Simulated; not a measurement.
# N on a two-dimensional sheet of TeMoS of the 1H type: an adsorbate along a line and in height

Computed with an electronic-structure code (DFT PBE+D3(BJ), scalar-relativistic, plane waves, PAW, unless a step's input says otherwise).

## 1. The structure to begin with

It takes space group P3m1 (No. 156, trigonal). Conventional cell: a = 3.327 Å, b = 3.327 Å, c = 32.000 Å, α = 90.00°, β = 90.00°, γ = 120.00°. Around Mo (site symmetry 3m) lie 3 S at 2.42 Å and 3 Te at 2.71 Å. Around S (site symmetry 3m) lie 3 Mo at 2.42 Å. Te (site symmetry 3m) has 3 Mo at 2.71 Å as nearest neighbours.

Structure file:

```cif
data_structure
_symmetry_space_group_name_H-M 'P 1'
_symmetry_Int_Tables_number 1
_cell_length_a 3.3272
_cell_length_b 3.3272
_cell_length_c 32.0000
_cell_angle_alpha 90.000
_cell_angle_beta 90.000
_cell_angle_gamma 120.000
_cell_volume 306.79
loop_
_atom_site_label
_atom_site_type_symbol
_atom_site_fract_x
_atom_site_fract_y
_atom_site_fract_z
_atom_site_occupancy
Mo1 Mo 0.00000 0.00000 0.50450 1
S1 S 0.33333 0.66667 0.55071 1
Te1 Te 0.33333 0.66667 0.44479 1
```

This sheet was relaxed beforehand with the same method; its gap on the mesh is 1.19 eV.

## 3. Plan of the scan

Atoms count from 1 in the order of the input.

N is moved along a line over the surface and along the normal, above a rigid substrate.

- position of N4 along the long diagonal of the hexagonal surface cell, from above S2: 9 values from 0.00 to 5.12 Å, periodic
- height of N4 above the plane of S2: 8 values from −0.30 to 3.51 Å

Nothing else is relaxed. Points are written as (first, second).

(The set-up runs are not shown.)

## 4. Grid point (0.00 Å, 2.81 Å)

input.yaml

```yaml
crystal:
  lattice:
    - [3.3271967821, 0.0, 0.0]
    - [-1.663598391, 2.8814369367, 0.0]
    - [0.0, 0.0, 20.3896111321]
  atoms:
    - { symbol: Mo, position: [0.0, 0.0, 0.2898906603] }
    - { symbol: S, position: [0.3333333333, 0.6666666667, 0.3624204054] }
    - { symbol: Te, position: [0.3333333333, 0.6666666667, 0.1961783368] }
    - { symbol: "N", position: [0.3333333333, 0.6666666667, 0.500235687], spin: 3.0 }
basis:
  ecutwfc: 420
kpoints:
  mp_grid: { grid: [9, 9, 1] }
hamiltonian:
  xc: pbe
  dispersion: d3bj
scf:
  occupations: { method: gaussian, width: 0.05 }
output:
  forces: true
  eigenvalues: true
  populations: true
magnetization:
  spin_polarized: true
efield:
  axis: 3
  dipole_correction: true
  ramp_width: 0.04
```

Started as:

```console
dft run input.yaml --threads 1 --pin off --max-ram 3072MiB --backend cpu --events-out ev --progress --plain --runs-dir out
```

**Question.** How long does this run take on 1 thread of Intel Xeon 6975P-C (Granite Rapids), shared host, and how much memory does it need?

About 9.4 s, with a peak of 0.55 GiB.
